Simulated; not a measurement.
# TiSi: magnetic states, part 2 of 3

This session on TiSi sets out to relax the cell, then find which magnetic order is lowest, then follow the energy without spin against volume.

DFT PBEsol, scalar-relativistic, plane waves, PAW. Earlier steps stand in the parts before.

## (4) Relaxing cell and atoms

input.yaml

```yaml
crystal:
  lattice:
    - [0.0, 2.8565035953, 2.8565035953]
    - [2.8565035953, 0.0, 2.8565035953]
    - [2.8565035953, 2.8565035953, 0.0]
  atoms:
    - { symbol: Ti, position: [0.0, 0.0, 0.0] }
    - { symbol: Si, position: [0.25, 0.25, 0.25] }
basis:
  ecutwfc: 420
kpoints:
  mp_grid: { grid: [12, 12, 12] }
hamiltonian:
  xc: pbesol
scf:
  occupations: { method: gaussian, width: 0.1 }
output:
  forces: true
  stress: true
  eigenvalues: true
relax:
  adjacent_minimum: "off"
  f_tol: 0.01
  max_steps: 80
  cell: { stress_tol: 0.05 }
```

Run with:

```bash
dft run input.yaml --threads 1 --pin off --max-ram 2560MiB --backend cpu --events-out ev --progress --plain --runs-dir out
```

The program printed (excerpt; [...] marks lines left out):

```text
Warning: RAYON_NUM_THREADS=1 ignored (pool sized by the plan → 1); use --threads N
[...]
Pseudopotentials: kind: paw
Pseudopotential: Ti, paw, valence charge 12, recommended cutoff 420 eV (normal), Ti.paw
Pseudopotential: Si, paw, valence charge 4, recommended cutoff 420 eV (normal), Si.paw
Functional definition: PBEsol
[...]
Crystal: 2 atoms, lattice volume = 46.616 Å³
[...]
  F+E_penalty+E_count = -3094.03891708 eV   max|allowed force component| = 9.252e-17 eV/Å   (the final SCF, on the basis selected at the relaxed cell)
  cell:  # Å, volume = 46.7800 Å³
    - [9.68120686250162e-34, 2.8598503717174797, 2.8598503717174797]
    - [2.8598503717174797, 2.5986397367767502e-33, 2.8598503717174797]
    - [2.8598503717174797, 2.8598503717174797, 3.261038101053177e-33]
  atoms:
    - { symbol: Ti, position: [-3.5396882484830493e-34, 3.5396882484830493e-34, 4.551027748049634e-34] }
    - { symbol: Si, position: [0.25, 0.25, 0.25] }
```

Run time: 28 s. Hardware: 1 thread of Intel Xeon at 2.50GHz (Skylake/Cascade Lake), shared host; peak memory 0.4 GiB.

Relaxation path:

```
step  energy from step 1 (eV/cell)  largest force component (eV/Å)  pressure (GPa)  volume (Å³)
   1                        0.0000                          0.0000            0.27        46.62
   2                       -0.0001                          0.0000            0.04        46.78
   3                       -0.0002                          0.0000            0.04        46.78
```

Step 1 is the start. Step 3 repeats the geometry before it on a plane-wave basis chosen anew for that cell, so its energy need not be comparable with the rows above.

Lengths and angles in the start's conventional setting:

|  | before | after | change |
| --- | --- | --- | --- |
| a (Å) | 5.713 | 5.720 | +0.1 % |
| b (Å) | 5.713 | 5.720 | +0.1 % |
| c (Å) | 5.713 | 5.720 | +0.1 % |
| volume (Å³/atom) | 23.31 | 23.39 | +0.4 % |
| shortest distance (Å) | 2.474 | 2.477 | +0.1 % |
| space group (0.01 Å) | F-43m | F-43m | same |

The run keeps the 24 symmetry operations of the start, so it could not have lowered the symmetry.

## (5) Magnetic start: large parallel starting moments

input.yaml

```yaml
crystal:
  lattice:
    - [0.0, 2.8598503717, 2.8598503717]
    - [2.8598503717, 0.0, 2.8598503717]
    - [2.8598503717, 2.8598503717, 0.0]
  atoms:
    - { symbol: Ti, position: [0.0, 0.0, 0.0], spin: 2.5 }
    - { symbol: Si, position: [0.25, 0.25, 0.25] }
basis:
  ecutwfc: 420
kpoints:
  mp_grid: { grid: [12, 12, 12] }
hamiltonian:
  xc: pbesol
scf:
  occupations: { method: gaussian, width: 0.1 }
  lower_state_search: "off"
output:
  forces: true
  stress: true
  eigenvalues: true
  populations: true
magnetization:
  spin_polarized: true
```

Run with:

```bash
dft run input.yaml --threads 1 --pin off --max-ram 2560MiB --backend cpu --events-out ev --progress --plain --runs-dir out
```

The program printed (excerpt; [...] marks lines left out):

```text
Warning: RAYON_NUM_THREADS=1 ignored (pool sized by the plan → 1); use --threads N
[...]
[... 4 set-up lines as earlier in the session ...]
[...]
Crystal: 2 atoms, lattice volume = 46.780 Å³
Basis set: ecut = 420 eV, 941 PW (Γ), exchange–correlation on 60×60×60 points (8 copies of the dense FFT grid, shifted against one another)
[...]
WARN: the starting moments were not kept: the SCF closed with an absolute magnetisation of 3.7e-6 μB, where they sum to 2.5 μB in size (1 site). That is at most 0.1 of that sum. Measured as dr2_m measures the in/out step, that magnetisation stands 1.2e-12 eV from none, at or under the [...]
  atom   2  Si     0.00000000    -0.00000000     0.00000000
[...]
--- Stress (GPa, compression-positive) ---
        0.040415       0.000000      -0.000000
       -0.000000       0.040415       0.000000
       -0.000000       0.000000       0.040415
  P = ⅓ Tr σ = 0.0404 GPa (0.404 kbar)
--- Band table (eV; the first three rows and the last of 144) ---
  k-point 0 ↑: bands = ["-50.4566", "-26.8183", "-26.8183", "-26.8183", "-1.8610", "5.1598", "5.1598", "5.1598", "7.2053", "7.2053", "11.9277", "12.5262", "12.5262", "12.5262"]
[...]
--- Löwdin populations: 2 sites ---
  site symbol       q [e]    m [muB]
     0     Ti     11.2296    -0.0000
     1     Si      4.7065     0.0000
  spilling = 0.003992 (of n_electrons = 16.000000)
```

Run time: 33 s. Hardware: 1 thread of Intel Xeon at 2.50GHz (Skylake/Cascade Lake), shared host; peak memory 0.43 GiB.

This run gives -1547.0190 eV/atom at zero smearing, pressure 0.04 GPa and a gap of 0.04 eV on the mesh. The moments have vanished. The log warns that the starting moments were lost.

## (6) Magnetic start: antiferromagnetic, doubled cell, propagation vector (0, 0, 1/2)

input.yaml

```yaml
crystal:
  lattice:
    - [0.0, 2.8598503717, 2.8598503717]
    - [2.8598503717, 0.0, 2.8598503717]
    - [5.7197007434, 5.7197007434, 0.0]
  atoms:
    - { symbol: Ti, position: [1.0, 0.0, 0.0], spin: 1.0 }
    - { symbol: Si, position: [0.25, 0.25, 0.125] }
    - { symbol: Ti, position: [1.0, 0.0, 0.5], spin: -1.0 }
    - { symbol: Si, position: [0.25, 0.25, 0.625] }
basis:
  ecutwfc: 420
kpoints:
  mp_grid: { grid: [12, 12, 6] }
hamiltonian:
  xc: pbesol
scf:
  occupations: { method: gaussian, width: 0.1 }
  lower_state_search: "off"
output:
  forces: true
  stress: true
  eigenvalues: true
  populations: true
  write_density: true
  write_potential: true
  elf: true
  volumetric_format: npy
magnetization:
  spin_polarized: true
```

Run with:

```bash
dft run input.yaml --threads 1 --pin off --max-ram 2560MiB --backend cpu --events-out ev --progress --plain --runs-dir out
```

The program printed:

```text
Warning: RAYON_NUM_THREADS=1 ignored (pool sized by the plan → 1); use --threads N
[... 7 set-up lines as earlier in the session ...]
Crystal: 4 atoms, lattice volume = 93.560 Å³
Basis set: ecut = 420 eV, 1853 PW (Γ), exchange–correlation on 60×60×120 points (8 copies of the dense FFT grid, shifted against one another)
Bands: 21, of which v1, the nominal top of the filled ones, is band 16 counted from 1 (15 counted from 0)
Symmetry: 6 space group operations
Space group: R3m (ITA 160), of the structure as read, at distance tolerance 4.5e-5 Å
Magnetic group: BNS 160.68 (UNI 1298), of the structure as read, at distance tolerance 4.5e-5 Å
k-points: 98 of 864 (time reversal used)
[... 7 set-up lines as earlier in the session ...]
Initial density: superposition of atomic densities (chi_scale 0.1, normalization cell)
Starting moments: Σ|m| = 2 μB on 2 of 4 sites
Starting magnetic order: antiferromagnet; a translation exchanges its spin sublattices: spin-degenerate at every k-point
[... 2 set-up lines as earlier in the session ...]
SCF iter   1: F=—  HF=-6188.748146 eV  |F-HF|=—  |Δ(HF+E_count)|=         —  Δρ=4.30e-2 (↑4.30e-2 ↓4.30e-2)  dr2=4.75e0  dr2_m=8.09e-1  M=0.000 μB ∫|m|=0.685 μB  β_m=0.30  ethr=3.10e-3  ⟨swp⟩=5.6  Hψ=9856  notcnv=0
preconditioner: auto → Resta (q_TF=auto, 2.282 Å⁻¹)  ε∞=14.3  [insulator: Δε(μ)=0.499 eV  Ē_g=4.207 eV  σ=0.100 eV  W_gap=1.00  n_scr=22 (ndim 8)  ℏωp=15.4 eV  f_vac=0.000  D(μ)=0.00/eV (n_scr^D=0)  ε∞_Penn≈14.3]
spin=Collinear: Resta preconditioning applied to the charge; magnetization (m = ρ↑ − ρ↓) channel mixes plain (no charge-response kernel on spin).
SCF iter   2: F=—  HF=-6188.115849 eV  |F-HF|=—  |Δ(HF+E_count)|=   6.32e-1  Δρ=2.50e-2 (↑2.50e-2 ↓2.50e-2)  dr2=8.72e-1  dr2_m=3.54e-1  M=0.000 μB ∫|m|=0.741 μB  β_m=0.30  ethr=3.10e-3  ⟨swp⟩=3.9  Hψ=4983  notcnv=0  defer=72
SCF iter   3: F=—  HF=-6188.053860 eV  |F-HF|=—  |Δ(HF+E_count)|=   6.20e-2  Δρ=1.77e-2 (↑1.77e-2 ↓1.77e-2)  dr2=3.27e-1  dr2_m=1.95e-1  M=0.000 μB ∫|m|=0.686 μB  β_m=0.30  ethr=2.73e-3  ⟨swp⟩=2.1  Hψ=2575  notcnv=0  defer=72
SCF iter   4: F=—  HF=-6188.021592 eV  |F-HF|=—  |Δ(HF+E_count)|=   3.23e-2  Δρ=1.27e-2 (↑1.27e-2 ↓1.27e-2)  dr2=2.00e-2  dr2_m=1.32e-1  M=0.000 μB ∫|m|=0.578 μB  β_m=0.30  ethr=1.02e-3  ⟨swp⟩=2.2  Hψ=3148  notcnv=0  defer=72
SCF iter   5: F=—  HF=-6188.037181 eV  |F-HF|=—  |Δ(HF+E_count)|=   1.56e-2  Δρ=9.79e-3 (↑9.79e-3 ↓9.79e-3)  dr2=4.65e-3  dr2_m=8.08e-2  M=0.000 μB ∫|m|=0.511 μB  β_m=0.30  ethr=6.24e-5  ⟨swp⟩=3.1  Hψ=4441  notcnv=0  defer=49
SCF iter   6: F=—  HF=-6188.049293 eV  |F-HF|=—  |Δ(HF+E_count)|=   1.21e-2  Δρ=7.92e-3 (↑7.92e-3 ↓7.92e-3)  dr2=8.49e-4  dr2_m=5.37e-2  M=0.000 μB ∫|m|=0.440 μB  β_m=0.30  ethr=1.45e-5  ⟨swp⟩=2.1  Hψ=3617  notcnv=0  defer=44
SCF iter   7: F=—  HF=-6188.057672 eV  |F-HF|=—  |Δ(HF+E_count)|=   8.38e-3  Δρ=6.41e-3 (↑6.41e-3 ↓6.41e-3)  dr2=1.18e-4  dr2_m=3.52e-2  M=0.000 μB ∫|m|=0.383 μB  β_m=0.30  ethr=2.65e-6  ⟨swp⟩=2.2  Hψ=3028  notcnv=0  defer=40
SCF iter   8: F=—  HF=-6188.063325 eV  |F-HF|=—  |Δ(HF+E_count)|=   5.65e-3  Δρ=5.26e-3 (↑5.26e-3 ↓5.26e-3)  dr2=4.46e-6  dr2_m=2.37e-2  M=0.000 μB ∫|m|=0.332 μB  β_m=0.30  ethr=3.70e-7  ⟨swp⟩=2.0  Hψ=3625  notcnv=0  defer=40
Mixer restart at iter 8: flushing history
spin-set hold released at iteration 8 (site moments contracting): the magnetisation degrees of freedom join the quasi-Newton model from the next iteration; the mixer history was flushed
SCF iter   9: F=—  HF=-6188.067304 eV  |F-HF|=—  |Δ(HF+E_count)|=   3.98e-3  Δρ=4.34e-3 (↑4.34e-3 ↓4.34e-3)  dr2=3.52e-6  dr2_m=1.61e-2  M=0.000 μB ∫|m|=0.288 μB  β_m=0.47  ethr=1.39e-8  ⟨swp⟩=3.0  Hψ=4445  notcnv=0  defer=40
SCF iter  10: F=—  HF=-6188.076068 eV  |F-HF|=—  |Δ(HF+E_count)|=   8.76e-3  Δρ=1.43e-3 (↑1.43e-3 ↓1.43e-3)  dr2=4.39e-5  dr2_m=1.75e-3  M=0.000 μB ∫|m|=0.125 μB  β_m=0.79  ethr=1.10e-8  ⟨swp⟩=4.9  Hψ=5648  notcnv=0  defer=40
SCF iter  11: F=—  HF=-6188.077757 eV  |F-HF|=—  |Δ(HF+E_count)|=   1.69e-3  Δρ=3.17e-4 (↑3.17e-4 ↓3.17e-4)  dr2=2.34e-4  dr2_m=4.54e-5  M=0.000 μB ∫|m|=0.030 μB  β_m=0.73  ethr=1.10e-8  ⟨swp⟩=4.8  Hψ=6016  notcnv=0  defer=39
SCF iter  12: F=—  HF=-6188.077784 eV  |F-HF|=—  |Δ(HF+E_count)|=   2.75e-5  Δρ=1.79e-4 (↑1.79e-4 ↓1.79e-4)  dr2=4.25e-5  dr2_m=2.04e-5  M=0.000 μB ∫|m|=0.021 μB  β_m=0.79  ethr=1.10e-8  ⟨swp⟩=3.1  Hψ=4434  notcnv=0  defer=39
SCF iter  13: F=—  HF=-6188.077831 eV  |F-HF|=—  |Δ(HF+E_count)|=   4.64e-5  Δρ=4.11e-5 (↑4.11e-5 ↓4.11e-5)  dr2=1.11e-6  dr2_m=1.25e-6  M=0.000 μB ∫|m|=0.005 μB  β_m=0.90  ethr=1.10e-8  ⟨swp⟩=3.2  Hψ=4172  notcnv=0  defer=39
iter 14 did not close the SCF: its close was put off for a magnetic moment that had not settled (scf_convergence_deferred on its scf_iter line)
SCF iter  14: F=-6188.077834 eV  HF=-6188.077834 eV  |F-HF|=2.33e-8  |Δ(HF+E_count)|=   3.40e-6  Δρ=5.16e-6 (↑5.16e-6 ↓5.16e-6)  dr2=1.21e-8  dr2_m=2.09e-8  M=0.000 μB ∫|m|=0.001 μB  β_m=0.95  ethr=3.13e-10  ⟨swp⟩=10.3  Hψ=15499  notcnv=0
iter 15 did not close the SCF: its close was put off for a magnetic moment that had not settled (scf_convergence_deferred on its scf_iter line)
SCF iter  15: F=-6188.077834 eV  HF=-6188.077834 eV  |F-HF|=4.73e-10  |Δ(HF+E_count)|=   6.10e-8  Δρ=7.43e-7 (↑7.43e-7 ↓7.43e-7)  dr2=9.70e-10  dr2_m=2.79e-10  M=0.000 μB ∫|m|=0.000 μB  β_m=0.97  ethr=3.78e-11  ⟨swp⟩=5.0  Hψ=10869  notcnv=0
SCF iter  16: F=-6188.077834 eV  HF=-6188.077834 eV  |F-HF|=9.09e-13  |Δ(HF+E_count)|=  6.18e-10  Δρ=9.77e-8 (↑9.77e-8 ↓9.77e-8)  dr2=1.25e-11  dr2_m=5.25e-12  M=0.000 μB ∫|m|=0.000 μB  ethr=3.03e-12  ⟨swp⟩=3.9  Hψ=9997  notcnv=0
WARN: the starting moments were not kept: the SCF closed with an absolute magnetisation of 6.8e-6 μB, where they sum to 2 μB in size (2 sites). That is at most 0.1 of that sum. Measured as dr2_m measures the in/out step, that magnetisation stands 2.8e-12 eV from none, at or under the dr2_threshold of 1.0e-7 eV: it is no larger than a step whose dr2_m would equal this threshold. The system may hold no moment; this SCF shows only that its start led to no more than that. To try another start: raise the starting moments (crystal.atoms[].spin, magnetization.per_species, magnetization.initial_magnetization, or on a non-collinear deck that types none of these the spinor_matrix: blocks that start its atoms; where the total moment is fixed, keep their sum and leave initial_magnetization as it is; typed ones take the place of any that the run laid by itself, positive ones on a crystal's lanthanoids without a Hubbard term where scf.initial_density.shell_occupations: [] is typed) or, if the notice of its spin-set hold's release reads "site moments contracting" or "site moments show no strong build", lengthen the hold (scf.mixing.spin_hold: { on: { confirm: 4 } }). Each may lead to a state that holds a moment. A second SCF, from the converged charge density, with the starting moments and any scf.initial_density.shell_occupations laid on it anew, would have followed, and was not run: the deck does not ask for one (magnetization.retry_lost_moments is false, the default). To let it run, set magnetization.retry_lost_moments: true and run the deck again, where that key's refused combinations let it; where memory then withholds it, that run's warning says so.
SCF 1 converged in 16 iterations: F = -6188.077834 eV  dr2 = 1.25e-11
SCF converged after 16 iterations
Magnetization: 0.0000 μB (16.0000 up, 16.0000 down)
Absolute magnetization: 0.0000 μB (∫|ρ↑−ρ↓|, with the PAW one-centre terms)
Spin contamination: 0.0000 ħ² per cell (⟨S²⟩ above its minimum at these occupations)
Per-site moments (μB) at R_I (Å): [(-9.93498555354875e-7, 1.02164001757726), (8.202745467958306e-9, 1.02164001757726), (9.934985553548747e-7, 1.0216400175772598), (-8.202745467958296e-9, 1.0216400175772598)]
Free energy (F): -6188.077834 eV
Harris-Foulkes:  -6188.077834 eV  (|F-HF|=9.09e-13)
Internal energy: -6188.073994 eV  (E = F + TS)
E sigma→0 (E₀):  -6188.075914 eV
Entropy (-TS):   -0.003841 eV (-0.960 meV/atom)
Fermi energy:    6.174842 eV
--- Per-component energies (eV) ---
  E_band       = -465.626416
  E_kinetic    = 619.417204
  E_local      = -2517.917361  (includes V_loc(G=0)·N_el)
  E_nonlocal   = 75.356715
  E_hartree    = 1017.555392
  E_xc         = -299.100093
  E_vxc        = -331.601372  (∫ρ·V_xc dr)
  E_paw        = -3043.091281  (= ΣΔE_a)
  E_vpaw       = -345.992798  (= ΣTr[D̂ρ^β])
  E_aug_tail   = 0.000221  (compensation charges beyond the density's cutoff)
  E_ewald      = -2040.636681
  E_core_change = 0.341890  (= ΣΔE_core)
  E_smearing   = -0.003841  (= −TS)
  E_closure    = -0.000000  (closes the sum)
  Σ components = -6188.077834   (vs F -6188.077834, Δ=0.00e0)
--- Forces (eV/Å), atoms counted from 1 ---
  atom   1  Ti    -0.00000044    -0.00000044     0.00000044
  atom   2  Si     0.00000078     0.00000078    -0.00000078
  atom   3  Ti    -0.00000044    -0.00000044     0.00000044
  atom   4  Si     0.00000078     0.00000078    -0.00000078
  max |Σ_I F_I| component: 6.93e-7 eV/Å
--- Stress (GPa, compression-positive) ---
        0.040422      -0.000003       0.000003
       -0.000003       0.040422       0.000003
        0.000003       0.000003       0.040422
  P = ⅓ Tr σ = 0.0404 GPa (0.404 kbar)
--- Band table (eV; the first three rows and the last of 196) ---
  k-point 0 ↑: bands = ["-50.4566", "-50.4551", "-26.8430", "-26.8221", "-26.8221", "-26.8183", "-26.8183", "-26.8183", "-1.8610", "-0.3017", "3.5075", "5.1598", "5.1598", "5.1598", "5.4241", "5.4241", "7.2053", "7.2053", "7.4619", "7.4619", "7.6739"]
  k-point 1 ↑: bands = ["-50.4565", "-50.4552", "-26.8414", "-26.8218", "-26.8218", "-26.8199", "-26.8185", "-26.8185", "-1.7830", "-0.4512", "3.6516", "5.0570", "5.1881", "5.1881", "5.4204", "5.4204", "7.1868", "7.1868", "7.3925", "7.3925", "7.8780"]
  k-point 2 ↑: bands = ["-50.4563", "-50.4555", "-26.8369", "-26.8245", "-26.8211", "-26.8211", "-26.8192", "-26.8192", "-1.5574", "-0.8075", "3.9971", "4.7819", "5.2605", "5.2605", "5.3988", "5.3988", "7.1552", "7.1552", "7.2566", "7.2566", "8.4696"]
  k-point 97 ↓: bands = ["-50.4547", "-50.4547", "-26.8379", "-26.8379", "-26.8322", "-26.8322", "-26.8250", "-26.8250", "0.1036", "0.1036", "4.1701", "4.1701", "4.6856", "4.6856", "5.8304", "5.8304", "6.6704", "6.6704", "7.2724", "7.2724", "7.8777"]
--- Löwdin populations: 4 sites ---
  site symbol       q [e]    m [muB]
     0     Ti     11.2296    -0.0000
     1     Si      4.7065     0.0000
     2     Ti     11.2296     0.0000
     3     Si      4.7065    -0.0000
  spilling = 0.003992 (of n_electrons = 32.000000)
```

It took 73 s on 1 thread of Intel Xeon at 2.50GHz (Skylake/Cascade Lake), shared host; peak memory 0.53 GiB.

Site by site:

| atom | Löwdin electrons |
| --- | --- |
| Ti1 | 11.23 |
| Si2 | 4.71 |
| Ti3 | 11.23 |
| Si4 | 4.71 |

Density in a lattice plane of the grid's cell (edges 4.04 and 8.09 Å, at 0.250 of the third edge), which holds Si.

Values in e/Å³, 12 rows by 6 columns:
```
0.61 0.15 0.13 0.13 0.12 0.29
0.28 0.20 0.08 0.05 0.06 0.12
0.35 0.43 0.23 0.07 0.05 0.13
0.36 0.19 0.32 0.23 0.08 0.13
0.31 0.37 0.17 0.44 0.20 0.15
0.39 0.32 0.36 0.35 0.27 0.59
0.61 0.15 0.13 0.13 0.12 0.28
0.28 0.20 0.08 0.05 0.06 0.12
0.35 0.44 0.23 0.07 0.05 0.13
0.36 0.19 0.33 0.23 0.08 0.13
0.31 0.37 0.18 0.43 0.20 0.15
0.38 0.31 0.36 0.35 0.28 0.61
```
Columns run along the first of these edges and rows up along the second, over one cell in 6 and 12 even steps from the bottom left corner. Atoms in the plane (fractional): Si at (0.25, 0.12), Si at (0.25, 0.62).

ELF in the same plane.

Values, 12 rows by 6 columns:
```
0.31 0.08 0.49 0.58 0.24 0.11
0.36 0.31 0.18 0.13 0.13 0.24
0.81 0.82 0.74 0.31 0.12 0.58
0.75 0.34 0.46 0.73 0.17 0.49
0.74 0.57 0.32 0.82 0.30 0.08
0.21 0.71 0.73 0.81 0.34 0.30
0.31 0.08 0.50 0.58 0.24 0.10
0.35 0.31 0.18 0.13 0.13 0.24
0.81 0.82 0.74 0.31 0.12 0.58
0.74 0.33 0.47 0.74 0.17 0.49
0.73 0.58 0.32 0.82 0.30 0.08
0.19 0.73 0.74 0.81 0.34 0.31
```
Columns run along the first of these edges and rows up along the second, over one cell in 6 and 12 even steps from the bottom left corner. Atoms in the plane (fractional): Si at (0.25, 0.12), Si at (0.25, 0.62).

Both are smooth fields of the valence electrons: close to the nuclei they are not physical.

Outside the cores ELF peaks at 0.85 on the Si–Ti line, 0.9 Å from Si.

Read-out: -1547.0190 eV/atom at zero smearing, pressure 0.04 GPa and a gap of 0.04 eV on the mesh. The moments have vanished. The log warns that the starting moments were lost.

## (7) The magnetic starts in order of energy

All runs keep the base geometry. A propagation vector, in units of the reciprocal vectors, doubles the cell. Energies are extrapolated to zero smearing. The moments by site are integrated in spheres around the atoms, sized by the neighbour distance.

| start | ends | energy above the lowest (meV/atom) | site moments (μB) | gap on the mesh (eV) | pressure (GPa) | CPU time |
| --- | --- | --- | --- | --- | --- | --- |
| no spin | non-magnetic (imposed) | 0.00 | none | 0.04 | 0.0 | 28 s |
| large parallel starting moments | non-magnetic | 0.00 | none over 0.05 | 0.04 | 0.0 | 33 s |
| antiferromagnetic, doubled cell, propagation vector (0, 0, 1/2) | non-magnetic | 0.00 | none over 0.05 | 0.04 | 0.0 | 73 s |

## (8) V/V0 = 1.06, start: no spin polarisation

input.yaml

```yaml
crystal:
  lattice:
    - [0.0, 2.9159401092, 2.9159401092]
    - [2.9159401092, 0.0, 2.9159401092]
    - [2.9159401092, 2.9159401092, 0.0]
  atoms:
    - { symbol: Ti, position: [0.0, 0.0, 0.0] }
    - { symbol: Si, position: [0.25, 0.25, 0.25] }
basis:
  ecutwfc: 420
kpoints:
  mp_grid: { grid: [12, 12, 12] }
hamiltonian:
  xc: pbesol
scf:
  occupations: { method: gaussian, width: 0.1 }
  lower_state_search: "off"
output:
  forces: true
  stress: true
  eigenvalues: true
```

Run with:

```bash
dft run input.yaml --threads 1 --pin off --max-ram 2560MiB --backend cpu --events-out ev --progress --plain --runs-dir out
```

The program printed (excerpt; [...] marks lines left out):

```text
Warning: RAYON_NUM_THREADS=1 ignored (pool sized by the plan → 1); use --threads N
[...]
[... 4 set-up lines as earlier in the session ...]
[...]
Crystal: 2 atoms, lattice volume = 49.587 Å³
[...]
  atom   1  Ti     0.00000000    -0.00000000    -0.00000000
  atom   2  Si     0.00000000    -0.00000000    -0.00000000
[...]
--- Stress (GPa, compression-positive) ---
       -3.393638       0.000000      -0.000000
        0.000000      -3.393638       0.000000
       -0.000000       0.000000      -3.393638
  P = ⅓ Tr σ = -3.3936 GPa (-33.936 kbar)
--- Band table (eV; the first three rows and the last of 72) ---
  k-point 0: bands = ["-51.1372", "-27.4868", "-27.4868", "-27.4868", "-2.2166", "4.6668", "4.6668", "4.6668", "6.6064", "6.6064", "11.0165", "11.6092"]
[...]
```

It took 7.1 s on 1 thread of Intel Xeon at 2.50GHz (Skylake/Cascade Lake), shared host; peak memory 0.38 GiB.

This run gives -1547.0038 eV/atom at zero smearing, pressure -3.39 GPa and a gap of 0.14 eV on the mesh.

## (9) V/V0 = 1.12, start: no spin polarisation

Edit input.yaml of step 8 so:

```diff
@@ -2,5 +2,5 @@
   lattice:
-    - [0.0, 2.9159401092, 2.9159401092]
-    - [2.9159401092, 0.0, 2.9159401092]
-    - [2.9159401092, 2.9159401092, 0.0]
+    - [0.0, 2.9699512375, 2.9699512375]
+    - [2.9699512375, 0.0, 2.9699512375]
+    - [2.9699512375, 2.9699512375, 0.0]
   atoms:
```

Run with:

```bash
dft run input.yaml --threads 1 --pin off --max-ram 2560MiB --backend cpu --events-out ev --progress --plain --runs-dir out
```

The program printed (excerpt; [...] marks lines left out):

```text
Warning: RAYON_NUM_THREADS=1 ignored (pool sized by the plan → 1); use --threads N
[...]
[... 4 set-up lines as earlier in the session ...]
[...]
Crystal: 2 atoms, lattice volume = 52.394 Å³
[...]
  atom   1  Ti     0.00000000    -0.00000000    -0.00000000
  atom   2  Si     0.00000000     0.00000000    -0.00000000
[...]
--- Stress (GPa, compression-positive) ---
       -6.028454      -0.000000      -0.000000
       -0.000000      -6.028454       0.000000
       -0.000000       0.000000      -6.028454
  P = ⅓ Tr σ = -6.0285 GPa (-60.285 kbar)
--- Band table (eV; the first three rows and the last of 72) ---
  k-point 0: bands = ["-51.7474", "-28.0872", "-28.0872", "-28.0872", "-2.5343", "4.2240", "4.2240", "4.2240", "6.0663", "6.0663", "10.1901", "10.7726"]
[...]
```

It took 8 s on 1 thread of Intel Xeon at 2.50GHz (Skylake/Cascade Lake), shared host; peak memory 0.38 GiB.

Result: -1546.9622 eV/atom at zero smearing, pressure -6.03 GPa and a gap of 0.22 eV on the mesh.

[end of part 2 of 3]
